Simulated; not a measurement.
# LiBH4: further runs on a relaxed guess, part 3 of 4

Aim: for this structure of LiBH4, see whether it has a gap, which orbitals make up the states near it and how charge is shared, tighten the relaxation, get the carriers' masses and repeat the electronic structure at other levels of theory.

DFT PBE, scalar-relativistic, plane waves, PAW. The steps go on from the part before.

**4. Seeking the band edges over the whole zone**

The input, input.yaml:

```yaml
crystal:
  lattice:
    - [4.2453093177, -0.0090592447, -0.0092955937]
    - [0.0652594449, 4.2552567412, -0.0061230611]
    - [0.2267914175, 0.2324391301, 5.7831896867]
  atoms:
    - { symbol: Li, position: [0.0241098935, 0.9760372224, 0.9996548368] }
    - { symbol: Li, position: [0.4441398638, 0.5531636805, 0.4996038986] }
    - { symbol: B, position: [0.9946118037, 0.4919948447, 0.7733700806] }
    - { symbol: B, position: [0.5105664334, 0.0029451139, 0.2267096545] }
    - { symbol: H, position: [0.0309804467, 0.4749652738, 0.982738988] }
    - { symbol: H, position: [0.7222978028, 0.8447453213, 0.3131394971] }
    - { symbol: H, position: [0.0883131254, 0.7472487119, 0.6946993485] }
    - { symbol: H, position: [0.5504638647, 0.2793178611, 0.2628669525] }
    - { symbol: H, position: [0.7146265659, 0.4626619941, 0.7419968955] }
    - { symbol: H, position: [0.253572687, 0.9146098688, 0.3063613463] }
    - { symbol: H, position: [0.14375964, 0.2785390346, 0.682240774] }
    - { symbol: H, position: [0.5225578732, 0.9737710728, 0.0166177276] }
basis:
  ecutwfc: 420
kpoints:
  mp_grid: { grid: [6, 6, 4] }
  band_path: { path: [VBM, CBM], npoints: 2 }
hamiltonian:
  xc: pbe
scf:
  occupations: { method: gaussian, width: 0.02 }
output:
  forces: false
  stress: false
  eigenvalues: true
checkpoint:
  read: start.run
  write: ck
  compress: false
  write_wavefunctions: false
  write_every: 100000
```

Command:

```bash
$ dft run input.yaml --threads 1 --pin off --max-ram 2560MiB --backend cpu --events-out ev --progress --plain --runs-dir out
```

What it wrote, cut to the lines that bear on the results:

```text
Warning: checkpoint.read: basis.xc_grid differs: saved 2, current 1 (points along each axis for each point of the dense box; where the key is left out runs that use forces, runs that use the stress, dielectric runs by a finite field, finite-displacement phonons, runs of [...]
Warning: RAYON_NUM_THREADS=1 ignored (pool sized by the plan → 1); use --threads N
[...]
Pseudopotentials: kind: paw
Pseudopotential: Li, paw, valence charge 3, recommended cutoff 420 eV (normal), Li.paw
Pseudopotential: B, paw, valence charge 3, recommended cutoff 420 eV (normal), B.paw
[...]
NSCF: frozen V_eff on 112 k-points
NSCF: frozen V_eff on 112 k-points
NSCF: frozen V_eff on 112 k-points
NSCF: frozen V_eff on 112 k-points
NSCF: frozen V_eff on 112 k-points
NSCF: frozen V_eff on 112 k-points
NSCF: frozen V_eff on 24 k-points
NSCF: frozen V_eff on 44 k-points
NSCF: frozen V_eff on 20 k-points
NSCF: frozen V_eff on 14 k-points
NSCF: frozen V_eff on 7 k-points
NSCF: frozen V_eff on 3 k-points
SCF converged after 2 iterations
Free energy (F): -852.028292 eV
[...]
E sigma→0 (E₀):  -852.028292 eV
Fermi energy:    0.549266 eV
[...]
--- Band table (eV; the first three rows and the last of 76) ---
[... band rows left out ...]
[...]
```

Run time: 83 s. Hardware: 1 thread of Arm Neoverse V1, shared host; peak memory 0.39 GiB.

start.run is the saved state of the run that this one goes on from.

**5. Levels beside the edges**

input.yaml: that of step 4 with these lines changed.

```diff
@@ -22,3 +22,2 @@
   mp_grid: { grid: [6, 6, 4] }
-  band_path: { path: [VBM, CBM], npoints: 2 }
 hamiltonian:
@@ -31,2 +30,35 @@
   eigenvalues: true
+  eigenstates:
+    kpoints:
+      - [0.0, 0.0, 0.0]
+      - [0.013513239, 0.000207727, 0.0007219]
+      - [-0.013513239, -0.000207727, -0.0007219]
+      - [-2.8836e-05, 0.013544903, 0.000739877]
+      - [2.8836e-05, -0.013544903, -0.000739877]
+      - [-2.9589e-05, -1.949e-05, 0.018408465]
+      - [2.9589e-05, 1.949e-05, -0.018408465]
+      - [0.009534913, 0.009724578, 0.001033632]
+      - [-0.009534913, -0.009724578, -0.001033632]
+      - [0.009534381, 0.000133104, 0.01352721]
+      - [-0.009534381, -0.000133104, -0.01352721]
+      - [-4.1313e-05, 0.009563911, 0.013539922]
+      - [4.1313e-05, -0.009563911, -0.013539922]
+      - [0.00776814, 0.007928832, 0.011472089]
+      - [-0.00776814, -0.007928832, -0.011472089]
+      - [0.5, 0.5, 0.0]
+      - [0.513513239, 0.500207727, 0.0007219]
+      - [0.486486761, 0.499792273, -0.0007219]
+      - [0.499971164, 0.513544903, 0.000739877]
+      - [0.500028836, 0.486455097, -0.000739877]
+      - [0.499970411, 0.49998051, 0.018408465]
+      - [0.500029589, 0.50001949, -0.018408465]
+      - [0.509534913, 0.509724578, 0.001033632]
+      - [0.490465087, 0.490275422, -0.001033632]
+      - [0.509534381, 0.500133104, 0.01352721]
+      - [0.490465619, 0.499866896, -0.01352721]
+      - [0.499958687, 0.509563911, 0.013539922]
+      - [0.500041313, 0.490436089, -0.013539922]
+      - [0.50776814, 0.507928832, 0.011472089]
+      - [0.49223186, 0.492071168, -0.011472089]
+    e_range: [-7.643226, 7.643226]
 checkpoint:
```

Command:

```bash
$ dft run input.yaml --threads 1 --pin off --max-ram 2560MiB --backend cpu --events-out ev --progress --plain --runs-dir out
```

What it wrote:

```text
Warning: checkpoint.read: basis.xc_grid differs: saved 2, current 1 (points along each axis for each point of the dense box; where the key is left out runs that use forces, runs that use the stress, dielectric runs by a finite field, finite-displacement phonons, runs of phonons.displacement_patterns under a GGA or a meta-GGA, phonons by method: dfpt, dielectric runs by the response, runs on support functions, runs on PAW files under a meta-GGA or a hybrid on one, runs at kind: all_electron or under a hybrid on a GGA, runs under a text's formulas of a gradient, and runs on PAW files that evaluate rPW86 or Becke's exchange or LYP's correlation can take a finer level, which can go by the root key accuracy; a number is taken as typed: the saved number, typed, holds this deck to the state's level, where the deck is accepted there); the SCF iterates at this deck's level from the saved density; a trajectory continued from that state goes on on another energy surface; basis.xc_grid: 2, typed and accepted, keeps it on the saved one
Warning: RAYON_NUM_THREADS=1 ignored (pool sized by the plan → 1); use --threads N
Engine: dft, aarch64-unknown-linux-gnu
Pseudopotentials: kind: paw
Pseudopotential: Li, paw, valence charge 3, recommended cutoff 420 eV (normal), Li.paw
Pseudopotential: B, paw, valence charge 3, recommended cutoff 420 eV (normal), B.paw
Pseudopotential: H, paw, valence charge 1, recommended cutoff 420 eV (normal), H.paw
Functional definition: PBE
  parameter kappa = 0.804
  parameter beta = 0.06672455060314922
  exchange = pbe_x(kappa = kappa, mu = beta*pi^2/3)
  correlation = pbe_c(beta = beta)
Crystal: 12 atoms, lattice volume = 104.491 Å³
Basis set: ecut = 420 eV, 2029 PW (Γ)
Bands: 22, of which v1, the nominal top of the filled ones, is band 10 counted from 1 (9 counted from 0)
Symmetry: 1 space group operations
Space group: P1 (ITA 1), of the structure as read, at distance tolerance 4.7e-5 Å
k-points: 76 of 144 (time reversal used)
Non-local potential: Li, projectors of the file, l = 0: 3, l = 1: 2, l = 2: 1
Non-local potential: B, projectors of the file, l = 0: 2, l = 1: 2, l = 2: 1
Non-local potential: H, projectors of the file, l = 0: 2, l = 1: 1
PAW form: soft (Blöchl's): semilocal exchange-correlation on the pseudo side does not see the compensation charge
PAW one-centre angular grid: Li, 110 points (default); XC on 64 Gauss nodes
PAW one-centre angular grid: B, 110 points (default); XC on 64 Gauss nodes
PAW one-centre angular grid: H, 110 points (default); XC on 64 Gauss nodes
Initial density: read from a saved state, or passed on in memory by an earlier SCF of this step, an earlier step, the calling program or the single point that the run made first
Initial wavefunctions: pseudopotential atomic-orbital guess
Functional: x = pbe(κ = 0.804, μ = 0.2195149727645171), c = pbe(β = 0.06672455060314922)
iter 1 solved again at ethr=2.74e-8 eV; its pass at ethr=3.10e-3 eV (dr2=5.48e-6 eV) is discarded
SCF iter   1: F=—  HF=-852.028292 eV  |F-HF|=—  |Δ(HF+E_count)|=         —  Δρ=3.47e-6  dr2=1.10e-8  ethr=2.74e-8  ⟨swp⟩=3.1  Hψ=13622  notcnv=0
preconditioner: auto → none  [insulator: Δε(μ)=6.143 eV  Ē_g=12.613 eV  σ=0.020 eV  W_gap=1.00  n_scr=14 (ndim 8)  ℏωp=14.5 eV  f_vac=0.024  D(μ)=0.00/eV (n_scr^D=0)  ε∞_Penn≈2.3]
SCF iter   2: F=-852.028292 eV  HF=-852.028292 eV  |F-HF|=5.51e-9  |Δ(HF+E_count)|=   8.53e-9  Δρ=1.73e-6  dr2=1.96e-9  ethr=5.52e-11  ⟨swp⟩=3.9  Hψ=4626  notcnv=0
SCF 1 converged in 2 iterations: F = -852.028292 eV  dr2 = 1.96e-9
NSCF: frozen V_eff on 30 k-points
SCF converged after 2 iterations
Free energy (F): -852.028292 eV
Harris-Foulkes:  -852.028292 eV  (|F-HF|=5.51e-9)
Internal energy: -852.028292 eV  (E = F + TS)
E sigma→0 (E₀):  -852.028292 eV
Fermi energy:    0.549266 eV
--- Per-component energies (eV) ---
  E_band       = -259.264156
  E_kinetic    = 254.504707
  E_local      = -584.699234  (includes V_loc(G=0)·N_el)
  E_nonlocal   = -30.645417
  E_hartree    = 168.299608
  E_xc         = -159.151465
  E_vxc        = -198.351483  (∫ρ·V_xc dr)
  E_paw        = -203.967412  (= ΣΔE_a)
  E_vpaw       = -36.661465  (= ΣTr[D̂ρ^β])
  E_aug_tail   = -0.010457  (compensation charges beyond the density's cutoff)
  E_ewald      = -296.358622
  E_smearing   = -0.000000  (= −TS)
  E_closure    = 0.000000  (closes the sum)
  Σ components = -852.028292   (vs F -852.028292, Δ=0.00e0)
--- Band table (eV; the first three rows and the last of 76) ---
  k-point 0: bands = ["-45.7647", "-45.6768", "-9.3574", "-8.2352", "-4.1823", "-3.4441", "-3.3090", "-2.9883", "-2.7100", "-2.5223", "3.8358", "4.6253", "4.8338", "5.7205", "6.6958", "7.3192", "8.0593", "9.6614", "9.7247", "10.2979", "10.6745", "10.8081"]
  k-point 1: bands = ["-45.7647", "-45.6768", "-9.2331", "-8.4318", "-3.9771", "-3.3792", "-3.2438", "-3.0824", "-2.8301", "-2.6260", "3.9646", "4.9317", "5.1559", "5.6334", "6.7074", "7.1879", "7.5979", "9.0302", "9.2347", "10.2017", "10.6515", "11.2849"]
  k-point 2: bands = ["-45.7647", "-45.6768", "-8.9885", "-8.7445", "-3.5506", "-3.5238", "-3.2740", "-3.0352", "-2.9132", "-2.8311", "4.4157", "4.9912", "5.5110", "5.6061", "6.2092", "6.9569", "7.8859", "8.4822", "8.8873", "9.5776", "11.0630", "11.2925"]
  k-point 75: bands = ["-45.7644", "-45.6766", "-8.2115", "-8.1979", "-4.5674", "-4.0318", "-3.9805", "-3.8709", "-3.4405", "-3.3845", "4.8144", "4.9755", "7.1116", "7.1886", "7.6565", "7.7185", "7.9826", "8.8039", "9.9577", "10.1358", "11.5085", "11.5934"]
```

Wall time 18 s (1 thread of Arm Neoverse V1, shared host); peak memory 0.39 GiB.

The search puts the valence top at k = (0.000, 0.000, 0.000) and the conduction bottom at (0.500, 0.500, 0.000), 6.14 eV apart.

Curvature masses (electron masses; step 0.02 1/Å; n/a where the band is flat or the point is no extremum):

```
 carrier  band     x     y     z  [110]  [101]  [011]  [111]
    hole    10  1.48  1.40  2.64   3.26   2.00   1.88   3.25
electron    11  0.68  0.73  0.52   0.64   0.60   0.70   0.66
```

(Continued in part 4 of 4.)
